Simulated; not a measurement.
# GdSi2Ge: what a guessed cell relaxes into, part 2 of 3

Where does this trial cell of GdSi2Ge go when cell and atoms are let free?

DFT PBE, scalar-relativistic, plane waves, PAW. The steps go on from the part before.

### Step 4. Another rough relaxation

The end of the coarse run is made exact in the group found at a tolerance of 0.06 Å and reduced to its primitive cell.

Input file input.yaml:

```yaml
crystal:
  lattice:
    - [5.2171171124, 0.0, 0.0]
    - [0.0, 5.2171171124, 0.0]
    - [0.0, 0.0, 3.0172066803]
  atoms:
    - { symbol: Gd, position: [0.5, 0.5, 0.5], spin: 7.75 }
    - { symbol: Si, position: [0.5, 0.0, 0.0] }
    - { symbol: Si, position: [0.0, 0.5, 0.0] }
    - { symbol: Ge, position: [0.0, 0.0, 0.0] }
basis:
  ecutwfc: 420
kpoints:
  mp_grid: { grid: [4, 4, 6] }
hamiltonian:
  xc: pbe
scf:
  occupations: { method: gaussian, width: 0.1 }
  lower_state_search: "off"
output:
  forces: true
  stress: true
  eigenvalues: true
  populations: true
magnetization:
  spin_polarized: true
relax:
  adjacent_minimum: "off"
  f_tol: 0.04
  max_steps: 70
  cell: { stress_tol: 0.4 }
```

Started as:

```
> dft run input.yaml --threads 1 --pin off --max-ram 2048MiB --backend cpu --events-out ev --progress --plain --runs-dir out
```

The program printed:

```text
Warning: RAYON_NUM_THREADS=1 ignored (pool sized by the plan → 1); use --threads N
Gd: projections on atomic orbitals take those of the free atom [Kr 4d10] 4f7 5s2 5p6 5d1 6s2, of charge +0.00 (hamiltonian.pseudopotentials.projection_atoms); the dataset's partial waves leave at most 2.5e-4 of an orbital's norm unspanned inside its sphere
Engine: dft, aarch64-unknown-linux-gnu
Pseudopotentials: kind: paw
Pseudopotential: Gd, paw, valence charge 18, recommended cutoff 420 eV (normal), Gd.paw
Pseudopotential: Si, paw, valence charge 4, recommended cutoff 420 eV (normal), Si.paw
Pseudopotential: Ge, paw, valence charge 14, recommended cutoff 420 eV (normal), Ge.paw
Functional definition: PBE
  parameter kappa = 0.804
  parameter beta = 0.06672455060314922
  exchange = pbe_x(kappa = kappa, mu = beta*pi^2/3)
  correlation = pbe_c(beta = beta)
Crystal: 4 atoms, lattice volume = 82.123 Å³
Basis set: ecut = 420 eV, 1587 PW (Γ), exchange–correlation on 72×72×48 points (8 copies of the dense FFT grid, shifted against one another)
Bands: 29, of which v1, the nominal top of the filled ones, is band 20 counted from 1 (19 counted from 0)
Symmetry: 16 space group operations
Space group: P4/mmm (ITA 123), of the structure as read, at distance tolerance 4.3e-5 Å
Magnetic group: BNS 123.339 (UNI 999), of the structure as read, at distance tolerance 4.3e-5 Å
k-points: 24 of 96
Non-local potential: Gd, projectors of the file, l = 0: 3, l = 1: 2, l = 2: 2, l = 3: 3
Non-local potential: Si, projectors of the file, l = 0: 2, l = 1: 2, l = 2: 2
Non-local potential: Ge, projectors of the file, l = 0: 2, l = 1: 2, l = 2: 3, l = 3: 1
PAW form: soft (Blöchl's): semilocal exchange-correlation on the pseudo side does not see the compensation charge
PAW one-centre angular grid: Gd, 590 points (default); XC on 64 Gauss nodes
PAW one-centre angular grid: Si, 110 points (default); XC on 64 Gauss nodes
PAW one-centre angular grid: Ge, 590 points (default); XC on 64 Gauss nodes
Initial density: superposition of atomic densities (chi_scale 0.1, normalization cell, long waves kept (reshape's long-wave potential 0.00 eV rms))
Starting moments: Σ|m| = 7.75 μB on 1 of 4 sites
Initial wavefunctions: pseudopotential atomic-orbital guess
Functional: x = pbe(κ = 0.804, μ = 0.2195149727645171), c = pbe(β = 0.06672455060314922)
SCF iter   1: F=—  HF=-14898.200689 eV  |F-HF|=—  |Δ(HF+E_count)|=         —  Δρ=1.34e-1 (↑1.34e-1 ↓1.01e-1)  dr2=1.86e1  dr2_m=9.45e0  M=6.761 μB ∫|m|=6.862 μB  β_m=0.26  ethr=3.10e-3  ⟨swp⟩=6.4  Hψ=6507  notcnv=0
Mixer restart at iter 1: flushing history
preconditioner: auto → Kerker (q_TF=auto, 2.420 Å⁻¹)  [metal: Δε(μ)=0.016 eV  Ē_g=12.602 eV  σ=0.100 eV  W_gap=0.09  n_scr=22 (ndim 8)  ℏωp=25.3 eV  f_vac=0.000  D(μ)=6.88/eV (n_scr^D=78)]
spin=Collinear: Kerker preconditioning applied to the charge; magnetization (m = ρ↑ − ρ↓) channel mixes plain (no charge-response kernel on spin).
SCF iter   2: F=—  HF=-14898.559776 eV  |F-HF|=—  |Δ(HF+E_count)|=   3.59e-1  Δρ=1.47e-1 (↑9.03e-2 ↓1.47e-1)  dr2=5.31e0  dr2_m=1.03e1  M=7.551 μB ∫|m|=7.653 μB  β_m=0.47  ethr=3.10e-3  ⟨swp⟩=3.5  Hψ=3289  notcnv=0  defer=65
Mixer restart at iter 2: flushing history
SCF iter   3: F=—  HF=-14897.653202 eV  |F-HF|=—  |Δ(HF+E_count)|=   9.07e-1  Δρ=8.42e-2 (↑5.18e-2 ↓8.42e-2)  dr2=3.81e0  dr2_m=3.26e0  M=7.438 μB ∫|m|=7.533 μB  β_m=1.00  ethr=3.10e-3  ⟨swp⟩=2.6  Hψ=3155  notcnv=0  defer=67
SCF iter   4: F=—  HF=-14896.508067 eV  |F-HF|=—  |Δ(HF+E_count)|=    1.15e0  Δρ=1.49e-2 (↑9.16e-3 ↓1.49e-2)  dr2=9.94e-1  dr2_m=1.89e-2  M=7.190 μB ∫|m|=7.283 μB  β_m=0.30  ethr=3.10e-3  ⟨swp⟩=2.5  Hψ=2792  notcnv=0  defer=68
SCF iter   5: F=—  HF=-14897.577721 eV  |F-HF|=—  |Δ(HF+E_count)|=    1.07e0  Δρ=1.03e-2 (↑5.36e-3 ↓1.03e-2)  dr2=6.75e-2  dr2_m=3.76e-2  M=7.214 μB ∫|m|=7.288 μB  β_m=1.00  ethr=2.49e-3  ⟨swp⟩=2.8  Hψ=2785  notcnv=0  defer=84
SCF iter   6: F=—  HF=-14898.049584 eV  |F-HF|=—  |Δ(HF+E_count)|=   4.72e-1  Δρ=2.41e-3 (↑2.41e-3 ↓1.76e-3)  dr2=1.91e-2  dr2_m=3.19e-4  M=7.169 μB ∫|m|=7.241 μB  β_m=0.30  ethr=1.69e-4  ⟨swp⟩=2.2  Hψ=2241  notcnv=0  defer=85
SCF iter   7: F=—  HF=-14898.379356 eV  |F-HF|=—  |Δ(HF+E_count)|=   3.30e-1  Δρ=8.53e-4 (↑8.53e-4 ↓5.86e-4)  dr2=1.74e-3  dr2_m=2.22e-4  M=7.187 μB ∫|m|=7.258 μB  β_m=1.00  ethr=4.76e-5  ⟨swp⟩=2.3  Hψ=2622  notcnv=0  defer=85
SCF iter   8: F=—  HF=-14898.537273 eV  |F-HF|=—  |Δ(HF+E_count)|=   1.58e-1  Δρ=4.56e-4 (↑4.02e-4 ↓4.56e-4)  dr2=4.30e-4  dr2_m=2.25e-5  M=7.187 μB ∫|m|=7.258 μB  β_m=1.00  ethr=4.34e-6  ⟨swp⟩=2.0  Hψ=2477  notcnv=0  defer=85
SCF iter   9: F=—  HF=-14898.620791 eV  |F-HF|=—  |Δ(HF+E_count)|=   8.35e-2  Δρ=4.18e-4 (↑3.99e-4 ↓4.18e-4)  dr2=1.26e-4  dr2_m=7.94e-5  M=7.194 μB ∫|m|=7.264 μB  β_m=1.00  ethr=1.08e-6  ⟨swp⟩=2.0  Hψ=2482  notcnv=0  defer=83
SCF iter  10: F=—  HF=-14898.660442 eV  |F-HF|=—  |Δ(HF+E_count)|=   3.97e-2  Δρ=1.98e-4 (↑1.60e-4 ↓1.98e-4)  dr2=3.59e-5  dr2_m=1.13e-5  M=7.199 μB ∫|m|=7.268 μB  β_m=1.00  ethr=3.15e-7  ⟨swp⟩=2.0  Hψ=2490  notcnv=0  defer=83
SCF iter  11: F=—  HF=-14898.681256 eV  |F-HF|=—  |Δ(HF+E_count)|=   2.08e-2  Δρ=2.31e-4 (↑7.89e-5 ↓2.31e-4)  dr2=8.68e-5  dr2_m=7.38e-6  M=7.203 μB ∫|m|=7.271 μB  β_m=1.00  ethr=8.99e-8  ⟨swp⟩=2.3  Hψ=2376  notcnv=0  defer=83
SCF iter  12: F=—  HF=-14898.691843 eV  |F-HF|=—  |Δ(HF+E_count)|=   1.06e-2  Δρ=2.61e-4 (↑1.44e-4 ↓2.61e-4)  dr2=1.74e-4  dr2_m=3.79e-6  M=7.205 μB ∫|m|=7.273 μB  β_m=0.30  ethr=8.99e-8  ⟨swp⟩=2.0  Hψ=2258  notcnv=0  defer=83
Mixer restart at iter 12: flushing history
spin-set hold released at iteration 12 (site moments contracting): the magnetisation degrees of freedom join the quasi-Newton model from the next iteration; the mixer history was flushed
SCF iter  13: F=—  HF=-14898.697368 eV  |F-HF|=—  |Δ(HF+E_count)|=   5.53e-3  Δρ=2.38e-4 (↑1.12e-4 ↓2.38e-4)  dr2=1.30e-4  dr2_m=4.92e-6  M=7.207 μB ∫|m|=7.274 μB  β_m=0.65  ethr=8.99e-8  ⟨swp⟩=2.0  Hψ=2255  notcnv=0  defer=83
SCF iter  14: F=—  HF=-14898.703001 eV  |F-HF|=—  |Δ(HF+E_count)|=   5.63e-3  Δρ=2.97e-4 (↑1.51e-4 ↓2.97e-4)  dr2=1.91e-4  dr2_m=5.94e-6  M=7.212 μB ∫|m|=7.278 μB  β_m=0.66  ethr=8.99e-8  ⟨swp⟩=2.1  Hψ=2480  notcnv=0  defer=83
SCF iter  15: F=—  HF=-14898.702991 eV  |F-HF|=—  |Δ(HF+E_count)|=   1.01e-5  Δρ=1.89e-4 (↑5.41e-5 ↓1.89e-4)  dr2=4.34e-5  dr2_m=3.81e-6  M=7.209 μB ∫|m|=7.276 μB  β_m=0.54  ethr=8.99e-8  ⟨swp⟩=2.1  Hψ=2289  notcnv=0  defer=83
SCF iter  16: F=—  HF=-14898.702966 eV  |F-HF|=—  |Δ(HF+E_count)|=   2.59e-5  Δρ=3.59e-5 (↑3.59e-5 ↓2.89e-5)  dr2=3.96e-6  dr2_m=1.62e-7  M=7.211 μB ∫|m|=7.277 μB  β_m=0.58  ethr=8.99e-8  ⟨swp⟩=2.0  Hψ=1978  notcnv=0  defer=83
SCF iter  17: F=—  HF=-14898.702965 eV  |F-HF|=—  |Δ(HF+E_count)|=   1.96e-7  Δρ=2.41e-5 (↑1.02e-5 ↓2.41e-5)  dr2=2.62e-7  dr2_m=1.74e-7  M=7.210 μB ∫|m|=7.277 μB  β_m=0.79  ethr=9.91e-9  ⟨swp⟩=2.1  Hψ=1996  notcnv=0  defer=83
SCF iter  18: F=—  HF=-14898.702966 eV  |F-HF|=—  |Δ(HF+E_count)|=   4.93e-7  Δρ=9.35e-6 (↑4.61e-6 ↓9.35e-6)  dr2=1.09e-7  dr2_m=1.11e-8  M=7.210 μB ∫|m|=7.277 μB  β_m=0.67  ethr=2.50e-10  ⟨swp⟩=10.1  Hψ=7047  notcnv=0
iter 19 did not close the SCF: its close was put off until two iterations running show no level that it waits for move by more than its bar (scf_convergence_deferred on its scf_iter line)
SCF iter  19: F=-14898.702966 eV  HF=-14898.702966 eV  |F-HF|=8.19e-11  |Δ(HF+E_count)|=   7.40e-8  Δρ=1.35e-6 (↑1.35e-6 ↓1.29e-6)  dr2=4.27e-9  dr2_m=2.84e-10  M=7.210 μB ∫|m|=7.277 μB  β_m=0.83  ethr=2.50e-10  ⟨swp⟩=4.6  Hψ=4959  notcnv=0
SCF iter  20: F=-14898.702966 eV  HF=-14898.702966 eV  |F-HF|=3.73e-10  |Δ(HF+E_count)|=   2.82e-9  Δρ=6.38e-7 (↑3.49e-7 ↓6.38e-7)  dr2=1.04e-9  dr2_m=3.25e-11  M=7.210 μB ∫|m|=7.277 μB  ethr=1.07e-11  ⟨swp⟩=1.2  Hψ=3819  notcnv=0
SCF 1 converged in 20 iterations: F = -14898.702966 eV  dr2 = 1.04e-9
relax step   1: F+E_penalty+E_count = -14898.70296575 eV  Δ(F+E_penalty+E_count) = +0.000e0 eV  max|allowed force component| = 2.416e-30 eV/Å  Δτ_max = 0.0000 Å  P = +1.399 GPa  Ω = 82.123 Å³  (20 SCF iters, dr2 threshold 1.00e-7 eV, accepted)
[... 16 lines left out ...]
relax step   2: F+E_penalty+E_count = -14898.76322748 eV  Δ(F+E_penalty+E_count) = -6.026e-2 eV  max|allowed force component| = 1.541e-28 eV/Å  Δτ_max = 0.0000 Å  P = -0.270 GPa  Ω = 83.150 Å³  energy of the carried Pulay correction = -1.846e-4 eV  (7 SCF iters, dr2 threshold 4.00e-7 eV, accepted)
[... 17 lines left out ...]
relax step   3: F+E_penalty+E_count = -14898.72559761 eV  Δ(F+E_penalty+E_count) = +3.763e-2 eV  max|allowed force component| = 9.762e-30 eV/Å  Δτ_max = 0.0000 Å  P = +0.869 GPa  Ω = 80.813 Å³  energy of the carried Pulay correction = +2.624e-4 eV  (10 SCF iters, dr2 threshold 4.00e-7 eV, rejected (line search))
[... 20 lines left out ...]
relax step   4: F+E_penalty+E_count = -14898.76889384 eV  Δ(F+E_penalty+E_count) = -5.666e-3 eV  max|allowed force component| = 4.351e-29 eV/Å  Δτ_max = 0.0000 Å  P = -0.064 GPa  Ω = 82.615 Å³  energy of the carried Pulay correction = -8.321e-5 eV  (12 SCF iters, accepted)
[... 12 lines left out ...]
relax step   5: F+E_penalty+E_count = -14898.76912576 eV  Δ(F+E_penalty+E_count) = -2.319e-4 eV  max|allowed force component| = 4.356e-29 eV/Å  Δτ_max = 0.0000 Å  P = -0.058 GPa  Ω = 82.615 Å³  stress off target by 1.73e-1 GPa  SCF on the basis re-selected at this cell (its energy is not comparable with the rows above)  (6 SCF iters)
basis re-selected at this cell: Δ(F+E_penalty+E_count) = -2.319e-4 eV, ΔP = +0.006 GPa vs the last step (what re-selecting the basis moved, of the pressure what is left beyond the Pulay correction that the steps carried, after the strain that the cell walked since its last selection, with what the two solves' SCF thresholds leave and, on support functions, any second-order correction that the steps lacked; it is no measure of the basis error at this ecutwfc). The dense FFT grid was sized anew with the basis: this SCF ran on 36×36×20 points, the steps before it on 36×36×24, so part of this shift can come from that change (see relax.cell in the input reference). This SCF's stress stands 1.73e-1 GPa from its target on what of the cell is left free (relax.cell.stress_tol is 4.00e-1 GPa) and its largest allowed force component is 4.36e-29 eV/Å (relax.f_tol is 4.00e-2 eV/Å): within both
SCF converged after 6 iterations
Magnetization: 7.0592 μB (23.5296 up, 16.4704 down)
Absolute magnetization: 7.1784 μB (∫|ρ↑−ρ↓|, with the PAW one-centre terms)
Spin contamination: 0.0916 ħ² per cell (⟨S²⟩ above its minimum at these occupations)
Per-site moments (μB) at R_I (Å): [(6.954864337513136, 1.198123570737261), (-0.023081913018218807, 1.0999820465681296), (-0.023081913018218967, 1.0999820465681296), (0.0053685568827803055, 1.0999820465681296)]
Free energy (F): -14898.769126 eV
Harris-Foulkes:  -14898.769126 eV  (|F-HF|=2.11e-10)
Internal energy: -14898.760492 eV  (E = F + TS)
E sigma→0 (E₀):  -14898.764809 eV
Entropy (-TS):   -0.008634 eV (-2.158 meV/atom)
Fermi energy:    10.663092 eV
--- Per-component energies (eV) ---
  E_band       = -125.517725
  E_kinetic    = 593.234351
  E_local      = -4817.424708  (includes V_loc(G=0)·N_el)
  E_nonlocal   = 758.348385
  E_hartree    = 2084.605991
  E_xc         = -419.532622
  E_vxc        = -411.418678  (∫ρ·V_xc dr)
  E_paw        = -9492.273027  (= ΣΔE_a)
  E_vpaw       = -417.469304  (= ΣTr[D̂ρ^β])
  E_aug_tail   = 0.000335  (compensation charges beyond the density's cutoff)
  E_ewald      = -3605.719198
  E_smearing   = -0.008634  (= −TS)
  E_closure    = -0.000000  (closes the sum)
  Σ components = -14898.769126   (vs F -14898.769126, Δ=0.00e0)
--- Forces (eV/Å), atoms counted from 1 ---
  atom   1  Gd    -0.00000000     0.00000000    -0.00000000
  atom   2  Si    -0.00000000     0.00000000    -0.00000000
  atom   3  Si    -0.00000000    -0.00000000     0.00000000
  atom   4  Ge    -0.00000000    -0.00000000     0.00000000
  max |Σ_I F_I| component: 5.29e-29 eV/Å
--- Stress (GPa, compression-positive) ---
       -0.000479       0.000000      -0.000000
        0.000000      -0.000479       0.000000
       -0.000000       0.000000      -0.172553
  P = ⅓ Tr σ = -0.0578 GPa (-0.578 kbar)
--- Band table (eV; the first three rows and the last of 48) ---
  k-point 0 ↑: bands = ["-34.1533", "-14.0227", "-13.9659", "-13.9397", "-13.9302", "-13.9302", "-11.6287", "-11.6287", "-10.6255", "-0.7455", "2.7382", "4.7159", "6.0847", "6.0847", "6.3848", "6.3848", "6.6247", "6.6505", "6.6532", "6.6532", "6.6659", "9.2823", "10.7275", "10.7275", "10.7463", "14.5821", "15.4767", "15.9010", "16.0581"]
[... 3 lines left out ...]
--- Relaxed structure (4 steps of the walk, 3 accepted, 1 SCFs on fresh bases) ---
  F+E_penalty+E_count = -14898.76912576 eV   max|allowed force component| = 4.356e-29 eV/Å   (the final SCF, on the basis selected at the relaxed cell)
  cell:  # Å, volume = 82.6154 Å³
    - [5.333246286390932, 1.7337118757783514e-34, 0.0]
    - [1.7337118757783514e-34, 5.333246286390931, 0.0]
    - [0.0, 0.0, 2.9045419896660873]
  atoms:
    - { symbol: Gd, position: [0.49999999999999994, 0.49999999999999994, 0.5] }
    - { symbol: Si, position: [0.49999999999999994, -6.669321779578257e-37, 0.0] }
    - { symbol: Si, position: [4.19987020173441e-36, 0.49999999999999994, 0.0] }
    - { symbol: Ge, position: [-2.5776027418369988e-36, 6.308817899601046e-37, 0.0] }
--- Löwdin populations: 4 sites ---
  site symbol       q [e]    m [muB]
     0     Gd     17.7634     7.1263
     1     Si      4.0759    -0.0373
     2     Si      4.0759    -0.0373
     3     Ge     13.9704     0.0079
  spilling = 0.002861 (of n_electrons = 40.000000)
```

It took 1.7 min on 1 thread of Arm Neoverse N1, shared host; peak memory 0.43 GiB.

Step by step:

| step | energy from step 1 (eV/cell) | largest force component (eV/Å) | pressure (GPa) | volume (Å³) |
| --- | --- | --- | --- | --- |
| 1 | 0.0000 | 0.0000 | 1.40 | 82.12 |
| 2 | -0.0603 | 0.0000 | -0.27 | 83.15 |
| 3 | -0.0226 | 0.0000 | 0.87 | 80.81 |
| 4 | -0.0659 | 0.0000 | -0.06 | 82.62 |
| 5 | -0.0662 | 0.0000 | -0.06 | 82.62 |

Step 1 is the start. Step 5 repeats the geometry before it on a plane-wave basis chosen anew for that cell, so its energy need not be comparable with the rows above. Step 3 was tried and not accepted.

|  | before | after | change |
| --- | --- | --- | --- |
| a (Å) | 5.217 | 5.333 | +2.2 % |
| b (Å) | 5.217 | 5.333 | +2.2 % |
| c (Å) | 3.017 | 2.905 | -3.7 % |
| volume (Å³/atom) | 20.53 | 20.65 | +0.6 % |
| shortest distance (Å) | 2.609 | 2.667 | +2.2 % |
| space group (0.01 Å) | P4/mmm | P4/mmm | same |

The run keeps the 16 symmetry operations of the start, so it could not have lowered the symmetry.

Site by site:

```tsv
atom	moment in the atom's sphere (μB)	Löwdin electrons
Gd1	6.95	17.76
Si2	-0.02	4.08
Si3	-0.02	4.08
Ge4	0.01	13.97
```

(Continued in part 3 of 3.)
